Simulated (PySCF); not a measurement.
# C2H5GeN (SMILES [CH3][GeH2][C]#N) at 6 levels

Wanted: a comparison of 6 runs (HF/3-21G, B3LYP/6-31G*, B2PLYP/def2-SVP, MP2/3-21G, MP2/6-311G**, CCSD(T)/def2-SVP) of C2H5GeN. 

Program for the calculation: PySCF 2.14.0.

### 1 The structure to begin with

C2H5GeN: 9 atoms, total charge 0, spin state singlet. SMILES: `[CH3][GeH2][C]#N`. The shape is that of a PBE0-D4/def2-TZVP optimisation.

Bond lengths: C1–Ge2 1.941 Å, Ge2–C3 1.932 Å, C3–N4 1.152 Å, C1–H5 1.090 Å, C1–H6 1.091 Å, C1–H7 1.090 Å, Ge2–H8 1.532 Å, Ge2–H9 1.533 Å. Some angles: C1–Ge2–C3 107.6°, Ge2–C3–N4 178.6°, C1–Ge2–H8 113.1°, C1–Ge2–H9 113.1°, C3–Ge2–H8 105.9°, C3–Ge2–H9 105.9°, Ge2–C1–H5 110.0°, Ge2–C1–H6 109.8°, Ge2–C1–H7 110.0°, H8–Ge2–H9 110.8°.

### 2 Energy and gradient at HF/3-21G (run 1)

The input, job.py:

```python
from pyscf import gto, scf

molecule = gto.M(
    atom='''
C     -1.261392     1.598330    -1.393862
Ge    -0.251334    -0.654034     1.319974
C      3.002397    -2.054321     0.435204
N      4.941067    -2.860478    -0.137761
H      0.126423     3.104253    -1.612125
H     -3.095371     2.432455    -0.960926
H     -1.400287     0.551800    -3.162268
H     -2.028810    -2.918493     1.635369
H      0.134549     0.712805     3.843892
''',
    max_memory=1860,
    basis='3-21g',
    verbose=3,
    unit='bohr',
)

myscf = scf.RHF(molecule)
myscf.conv_tol = 1e-10
myscf.kernel()
if not myscf.converged:
    myscf = myscf.newton().run(myscf.mo_coeff, myscf.mo_occ)

energy = myscf.e_tot
print(f'total energy: {energy:.8f} hartree')
grad = myscf.nuc_grad_method().kernel()
dip = myscf.dip_moment()
pop, q = myscf.mulliken_pop()
```

Launch:

```console
$ OMP_NUM_THREADS=1 python job.py
```

What it wrote:

```text
converged SCF energy = -2197.71006244872
total energy: -2197.71006245 hartree
--------------- RHF gradients ---------------
         x                y                z
0 C     0.0026977225    -0.0031555794     0.0025883988
1 Ge    -0.0027508978     0.0039919093    -0.0039038994
2 C    -0.0223444241     0.0087977497     0.0074044786
3 N     0.0211067740    -0.0083358242    -0.0069535103
4 H     0.0042841049     0.0027643743     0.0009880631
5 H    -0.0043412762     0.0005108001     0.0034474575
6 H     0.0001763074    -0.0041202676    -0.0031999886
7 H     0.0004752556    -0.0004175365    -0.0003069693
8 H     0.0006964337    -0.0000356257    -0.0000640304
----------------------------------------------
Dipole moment(X, Y, Z, Debye): -3.59662,  1.91390,  0.37554
 ** Mulliken pop  **
pop of  0 C 1s            1.98757
pop of  0 C 2s            0.34191
pop of  0 C 3s            1.20017
pop of  0 C 2px           0.54011
pop of  0 C 2py           0.53276
pop of  0 C 2pz           0.52658
pop of  0 C 3px           0.60962
pop of  0 C 3py           0.64222
pop of  0 C 3pz           0.65956
pop of  1 Ge 1s           1.99979
pop of  1 Ge 2s           1.99790
pop of  1 Ge 3s           1.99596
pop of  1 Ge 4s           0.74122
pop of  1 Ge 5s           0.28533
pop of  1 Ge 2px          1.99789
pop of  1 Ge 2py          1.99810
pop of  1 Ge 2pz          1.99811
pop of  1 Ge 3px          1.98422
pop of  1 Ge 3py          1.98558
pop of  1 Ge 3pz          1.98576
pop of  1 Ge 4px          0.43501
pop of  1 Ge 4py          0.52908
pop of  1 Ge 4pz          0.53697
pop of  1 Ge 5px          0.06566
pop of  1 Ge 5py          0.11412
pop of  1 Ge 5pz          0.10098
pop of  1 Ge 3dxy         1.98879
pop of  1 Ge 3dyz         1.98851
pop of  1 Ge 3dz^2        1.99090
pop of  1 Ge 3dxz         1.99344
pop of  1 Ge 3dx2-y2      1.99204
pop of  2 C 1s            1.98836
pop of  2 C 2s            0.40927
pop of  2 C 3s            0.82845
pop of  2 C 2px           0.64816
pop of  2 C 2py           0.46551
pop of  2 C 2pz           0.44537
pop of  2 C 3px           0.34802
pop of  2 C 3py           0.51051
pop of  2 C 3pz           0.52665
pop of  3 N 1s            1.99141
pop of  3 N 2s            0.42697
pop of  3 N 3s            1.50261
pop of  3 N 2px           0.69460
pop of  3 N 2py           0.48876
pop of  3 N 2pz           0.46697
pop of  3 N 3px           0.67426
pop of  3 N 3py           0.59546
pop of  3 N 3pz           0.58888
pop of  4 H 1s            0.45682
pop of  4 H 2s            0.30392
pop of  5 H 1s            0.45779
pop of  5 H 2s            0.31233
pop of  6 H 1s            0.45681
pop of  6 H 2s            0.30397
pop of  7 H 1s            0.41491
pop of  7 H 2s            0.76621
pop of  8 H 1s            0.41489
pop of  8 H 2s            0.76623
 ** Mulliken atomic charges  **
charge of    0C =     -1.04051
charge of    1Ge =      1.29462
charge of    2C =     -0.17030
charge of    3N =     -0.42992
charge of    4H =      0.23926
charge of    5H =      0.22988
charge of    6H =      0.23922
charge of    7H =     -0.18112
charge of    8H =     -0.18112
```

It took 9.1 s on 1 thread of Intel Xeon at 2.50GHz (Skylake/Cascade Lake), shared host; peak memory 0.13 GiB.

### 3 Energy and gradient at B3LYP/6-31G(d) (spherical functions) (run 2)

The input, input.py:

```python
from pyscf import gto, dft

system = gto.M(
    atom='''
C       -0.667500       0.845800      -0.737600
Ge      -0.133000      -0.346100       0.698500
C        1.588800      -1.087100       0.230300
N        2.614700      -1.513700      -0.072900
H        0.066900       1.642700      -0.853100
H       -1.638000       1.287200      -0.508500
H       -0.741000       0.292000      -1.673400
H       -1.073600      -1.544400       0.865400
H        0.071200       0.377200       2.034100
''',
    verbose=4,
    basis='6-31g*',
    max_memory=1860,
    spin=0,
)

calc0 = dft.RKS(system, xc='b3lyp')
calc0.conv_tol = 1e-10
calc0.grids.level = 5
calc0.kernel()
if not calc0.converged:
    calc0 = calc0.newton().run(calc0.mo_coeff, calc0.mo_occ)

e_tot = calc0.e_tot
print('E(%s) = %.9f' % ('B3LYP', e_tot))
grad = calc0.nuc_grad_method().kernel()
calc0.analyze()
```

Launch:

```console
$ OMP_NUM_THREADS=1 python input.py
```

What it wrote:

```text
PySCF version 2.14.0

[... 93 lines left out ...]
Nuclear Repulsion Energy =             238.792117315897741
[... 9 lines left out ...]
MO #4   energy= -44.3588416852605  occ= 2
[... 7 lines left out ...]
MO #12  energy= -4.43484566790364  occ= 2
[... 7 lines left out ...]
MO #20  energy= -0.592978458386367 occ= 2
[... 7 lines left out ...]
MO #28  energy= -0.324446223849455 occ= 2
[... 7 lines left out ...]
MO #36  energy= 0.12473059743814   occ= 0
[... 7 lines left out ...]
MO #44  energy= 0.485643578420571  occ= 0
[... 7 lines left out ...]
MO #52  energy= 0.709455249126848  occ= 0
[... 7 lines left out ...]
MO #60  energy= 1.04774106733651   occ= 0
[... 7 lines left out ...]
MO #68  energy= 1.61565544318314   occ= 0
[... 7 lines left out ...]
MO #76  energy= 2.59812057679878   occ= 0
[... 7 lines left out ...]
MO #84  energy= 3.45444276407693   occ= 0
[... 57 lines left out ...]
pop of  2 C 3dxy          0.00171
pop of  2 C 3dyz          0.00037
pop of  2 C 3dz^2         0.00076
pop of  2 C 3dxz          0.00145
pop of  2 C 3dx2-y2       0.00162
pop of  3 N 1s            1.99991
pop of  3 N 2s            1.56415
pop of  3 N 3s            0.01451
pop of  3 N 2px           1.39506
pop of  3 N 2py           1.10531
pop of  3 N 2pz           1.07486
pop of  3 N 3px           0.00281
pop of  3 N 3py           0.00066
pop of  3 N 3pz           0.00046
pop of  3 N 3dxy          0.00411
pop of  3 N 3dyz          0.00067
pop of  3 N 3dz^2         0.00186
pop of  3 N 3dxz          0.00306
pop of  3 N 3dx2-y2       0.00408
pop of  4 H 1s            0.86712
pop of  4 H 2s            0.00751
pop of  5 H 1s            0.87108
pop of  5 H 2s            0.00713
pop of  6 H 1s            0.86715
pop of  6 H 2s            0.00750
pop of  7 H 1s            1.03725
pop of  7 H 2s            0.00358
pop of  8 H 1s            1.03725
pop of  8 H 2s            0.00358
 ** Mulliken atomic charges  **
charge of    0C =     -0.48743
charge of    1Ge =      0.49136
charge of    2C =     -0.12327
charge of    3N =     -0.17150
charge of    4H =      0.12537
charge of    5H =      0.12178
charge of    6H =      0.12534
charge of    7H =     -0.04083
charge of    8H =     -0.04083
Dipole moment(X, Y, Z, Debye): -3.67390,  2.01974,  0.27727
```

Run time: 1.7 min. Hardware: 1 thread of Intel Xeon at 2.50GHz (Skylake/Cascade Lake), shared host; peak memory 0.82 GiB.

Runs 3 to 4 aren't shown in full; the table further down has their settings and results.

### 4 Energy and forces at MP2/6-311G(d,p) (run 5)

The input, run.py:

```python
# [CH3][GeH2][C]#N
from pyscf import gto, scf, mp

mol = gto.M(
    atom=[
    ('C', (-0.667500, 0.845800, -0.737600)),
    ('Ge', (-0.133000, -0.346100, 0.698500)),
    ('C', (1.588800, -1.087100, 0.230300)),
    ('N', (2.614700, -1.513700, -0.072900)),
    ('H', (0.066900, 1.642700, -0.853100)),
    ('H', (-1.638000, 1.287200, -0.508500)),
    ('H', (-0.741000, 0.292000, -1.673400)),
    ('H', (-1.073600, -1.544400, 0.865400)),
    ('H', (0.071200, 0.377200, 2.034100)),
],
    verbose=4,
    max_memory=1860,
    charge=0,
    basis='6-311g**',
)

hf = scf.RHF(mol)
hf.conv_tol = 1e-10
hf.kernel()
if not hf.converged:
    hf = hf.newton().run(hf.mo_coeff, hf.mo_occ)

pt = mp.MP2(hf, frozen=12).run()
etot = pt.e_tot
print(f'total energy: {etot:.8f} hartree')
grad = pt.nuc_grad_method().kernel()
hf.analyze()
```

Launch:

```console
$ OMP_NUM_THREADS=1 python run.py
```

What it wrote:

```text
PySCF version 2.14.0

[... 87 lines left out ...]
Nuclear Repulsion Energy =             238.792117315897741
[... 13 lines left out ...]
MO #8   energy= -11.2430653992592  occ= 2
[... 11 lines left out ...]
MO #20  energy= -0.782783661659481 occ= 2
[... 11 lines left out ...]
MO #32  energy= 0.159111315390662  occ= 0
[... 11 lines left out ...]
MO #44  energy= 0.490605407918306  occ= 0
[... 11 lines left out ...]
MO #56  energy= 0.799190525947608  occ= 0
[... 11 lines left out ...]
MO #68  energy= 1.36981504899702   occ= 0
[... 11 lines left out ...]
MO #80  energy= 1.85821671043318   occ= 0
[... 11 lines left out ...]
MO #92  energy= 2.61912177054634   occ= 0
[... 11 lines left out ...]
MO #104 energy= 3.06622061467521   occ= 0
[... 11 lines left out ...]
MO #116 energy= 4.93524050092848   occ= 0
[... 11 lines left out ...]
MO #128 energy= 850.796935342351   occ= 0
[... 101 lines left out ...]
pop of  4 H 2s            0.00637
pop of  4 H 3s            0.00195
pop of  4 H 2px           0.00045
pop of  4 H 2py           0.00069
pop of  4 H 2pz           0.00009
pop of  5 H 1s            0.87611
pop of  5 H 2s            0.00595
pop of  5 H 3s            0.00183
pop of  5 H 2px           0.00089
pop of  5 H 2py           0.00029
pop of  5 H 2pz           0.00007
pop of  6 H 1s            0.87160
pop of  6 H 2s            0.00637
pop of  6 H 3s            0.00195
pop of  6 H 2px           0.00001
pop of  6 H 2py           0.00023
pop of  6 H 2pz           0.00098
pop of  7 H 1s            1.08689
pop of  7 H 2s            0.00272
pop of  7 H 3s            0.00063
pop of  7 H 2px           0.00156
pop of  7 H 2py           0.00261
pop of  7 H 2pz           0.00010
pop of  8 H 1s            1.08689
pop of  8 H 2s            0.00272
pop of  8 H 3s            0.00063
pop of  8 H 2px           0.00013
pop of  8 H 2py           0.00097
pop of  8 H 2pz           0.00316
 ** Mulliken atomic charges  **
charge of    0C =     -0.51135
charge of    1Ge =      0.69432
charge of    2C =     -0.14705
charge of    3N =     -0.19952
charge of    4H =      0.11888
charge of    5H =      0.11486
charge of    6H =      0.11885
charge of    7H =     -0.09450
charge of    8H =     -0.09450
Dipole moment(X, Y, Z, Debye): -3.89826,  2.07933,  0.39897
```

It took 2.8 min on 1 thread of Intel Xeon at 2.50GHz (Skylake/Cascade Lake), shared host; peak memory 2 GiB.

### 5 A single-point energy at CCSD(T)/def2-SVP (run 6)

The input, calc.py:

```python
from pyscf import gto, cc

molecule = gto.Mole()
molecule.atom = [
    ('C', (-0.667500, 0.845800, -0.737600)),
    ('Ge', (-0.133000, -0.346100, 0.698500)),
    ('C', (1.588800, -1.087100, 0.230300)),
    ('N', (2.614700, -1.513700, -0.072900)),
    ('H', (0.066900, 1.642700, -0.853100)),
    ('H', (-1.638000, 1.287200, -0.508500)),
    ('H', (-0.741000, 0.292000, -1.673400)),
    ('H', (-1.073600, -1.544400, 0.865400)),
    ('H', (0.071200, 0.377200, 2.034100)),
]
molecule.basis = 'def2-svp'
molecule.charge = 0
molecule.spin = 0
molecule.max_memory = 1860
molecule.verbose = 3
molecule.build()

myscf = molecule.RHF()
myscf.conv_tol = 1e-10
myscf.kernel()
if not myscf.converged:
    myscf = myscf.newton().run(myscf.mo_coeff, myscf.mo_occ)

mycc = cc.CCSD(myscf, frozen=12)
mycc.kernel()
e_t = mycc.ccsd_t()
e_tot = mycc.e_tot + e_t
print('Final energy', e_tot)
myscf.analyze()
```

Launch:

```console
$ OMP_NUM_THREADS=1 python calc.py
```

What it wrote:

```text
converged SCF energy = -2208.09770700933
[... 2 lines left out ...]
Final energy -2208.801900269649
[... 9 lines left out ...]
MO #9   energy= -7.21700315276265  occ= 2
[... 8 lines left out ...]
MO #18  energy= -1.20093504829266  occ= 2
[... 8 lines left out ...]
MO #27  energy= -0.460821510228434 occ= 2
[... 8 lines left out ...]
MO #36  energy= 0.262124369792422  occ= 0
[... 8 lines left out ...]
MO #45  energy= 0.630428626352652  occ= 0
[... 8 lines left out ...]
MO #54  energy= 0.894739004508609  occ= 0
[... 8 lines left out ...]
MO #63  energy= 1.25774938493613   occ= 0
[... 8 lines left out ...]
MO #72  energy= 1.89992201210814   occ= 0
[... 8 lines left out ...]
MO #81  energy= 2.27430085380819   occ= 0
[... 8 lines left out ...]
MO #90  energy= 2.91255757225553   occ= 0
[... 8 lines left out ...]
MO #99  energy= 3.73785539977224   occ= 0
[... 10 lines left out ...]
Dipole moment(X, Y, Z, Debye): -3.81954,  2.03688,  0.39166
```

Wall time 2.1 min (1 thread of Intel Xeon at 2.50GHz (Skylake/Cascade Lake), shared host); peak memory 0.63 GiB.

### 6 Overview of the runs

```csv
run,level,integration grid,task,energy (Eh),dipole moment (D) of the reference,HOMO energy (eV),LUMO energy (eV),wall time
1,HF/3-21G,–,gradient,-2197.710062,4.09,-12.19,3.76,9.1 s
2,B3LYP/6-31G* (spherical functions),5,gradient,-2210.718361,4.20,-8.83,-0.08,1.7 min
3,B2PLYP/def2-SVP,5,energy,-2210.081618,4.21,-10.38,1.29,81 s
4,MP2/3-21G,–,gradient,-2198.060246,4.09,-12.19,3.76,13 s
5,MP2/6-311G**,–,gradient,-2209.153888,4.44,-12.29,2.90,2.8 min
6,CCSD(T)/def2-SVP,–,energy,-2208.801900,4.35,-12.34,3.32,2.1 min
```

### 7 Outcome

```
                                           quantity           value
                                run 6: total energy  -2208.80190 Eh
        run 6: dipole moment (Hartree–Fock density)          4.35 D
         run 6: HOMO energy (Hartree–Fock orbitals)       -12.34 eV
         run 6: LUMO energy (Hartree–Fock orbitals)         3.32 eV
       run 6: HOMO–LUMO gap (Hartree–Fock orbitals)        15.66 eV
run 6: correlation energy (12 core orbitals frozen)      -704.2 mEh
                              run 6: (T) correction      -23.84 mEh
                               run 6: T1 diagnostic           0.011
```

Over runs 1, 2, 3 the dipole moment (its size) runs from 4.09 D (HF/3-21G) to 4.21 D (B2PLYP/def2-SVP). The two ends differ in method and basis. A double hybrid's value is that of its SCF part. Over runs 1, 2, 3 the HOMO–LUMO gap runs from 8.75 eV (B3LYP/6-31G*) to 15.95 eV (HF/3-21G). Totals of different functionals can't be ranked against each other. All runs together took 8.3 min, the longest 2.8 min.
